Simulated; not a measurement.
Below is the output of a Python script on the program, Python API that makes a ladder of methods at one geometry of BGeH₄NO, SMILES [NH2][GeH]1[BH][O]1. Write a script that gives it. Use (for the species named): PBE0, def2-SVP basis, multiplicity 1. The script varies functional: pbe0, hse06, revpbe, lc_wpbe, pbe, lda.

```xyz
8

N    -0.6603    1.4899   -0.0845
Ge    0.6457    0.2739    0.1255
B    -0.0674   -1.6612    0.4916
O     0.3426   -1.1330   -0.8222
H    -0.9021    1.5812   -1.1385
H    -1.5646    1.1549    0.3518
H     2.1018    0.7183   -0.2906
H     0.1964   -2.4811    1.3111
```

```console
$ python methods_bgeh4no.py
functional    E (Ha)        dipole (D)   HOMO (eV)  LUMO (eV)
pbe0         -2233.360238     1.432      -6.040     -2.208
hse06        -2233.353236     1.434      -5.644     -2.596
revpbe       -2233.598952     1.381      -4.905     -3.074
lc_wpbe      -2233.425131     1.412      -8.557      0.189
pbe          -2233.303809     1.380      -4.951     -3.152
lda          -2229.366047     1.406      -5.081     -3.348
```

One script that gives this output:

Script `methods_bgeh4no.py`:
```python
from pathlib import Path
import warnings

import dft as az
import numpy as np

GEOMETRY = '''
N    -0.66030    1.48990   -0.08450
Ge    0.64570    0.27390    0.12550
B    -0.06740   -1.66120    0.49160
O     0.34260   -1.13300   -0.82220
H    -0.90210    1.58120   -1.13850
H    -1.56460    1.15490    0.35180
H     2.10180    0.71830   -0.29060
H     0.19640   -2.48110    1.31110
'''

warnings.simplefilter('ignore', az.DeckWarning)

system = az.Crystal.molecule()
for line in GEOMETRY.strip().splitlines():
    symbol, *xyz = line.split()
    system = system.atom(symbol, [float(v) for v in xyz])

calculation = system.calculation().basis(gaussian='def2-SVP')

print('functional    E (Ha)        dipole (D)   HOMO (eV)  LUMO (eV)')
for name in ['pbe0', 'hse06', 'revpbe', 'lc_wpbe', 'pbe', 'lda']:
    data = calculation.functional(name).forces().orbitals().run(threads=1, runs_dir='runs').report
    lines = Path(data['orbitals_path']).read_text().splitlines()
    field_of = lambda key: [line.split('=')[1].strip() for line in lines if line.startswith(key)]
    orbitals = [(27.211386 * float(e), s, float(n)) for e, s, n in zip(field_of('Ene='), field_of('Spin='), field_of('Occup='))]
    homo = max(e for e, _, n in orbitals if n > 0.5)
    lumo = min(e for e, _, n in orbitals if n < 0.5)
    dipole = 4.803205 * np.linalg.norm(data['charge_distribution']['dipole_moment_e_ang'])
    print(f'{name:10s} {data["free_energy_ev"] / 27.211386246:14.6f} {dipole:9.3f} {homo:11.3f} {lumo:10.3f}')
```

Total energies depend on the basis set; only differences at equal settings carry meaning. The geometry is a force-field or estimated start, not a minimum of this method, and the basis set is short of its limit. A lower total doesn't mark the better method: functionals have no common bound, and MP2 and coupled cluster aren't variational. Levels such as HOMO and LUMO are orbital energies: with these approximate functionals they aren't the ionisation energy and electron affinity, and their gap isn't the fundamental gap. hse06 follows the composition of plane-wave codes, whose totals differ by tens of mHa, up to about 0.1 Ha, from the form usual in Gaussian-basis programs (wpbeh). Timing: 20 s on 1 thread of Arm Neoverse V1, with other jobs on the host, peak memory 0.27 GiB.
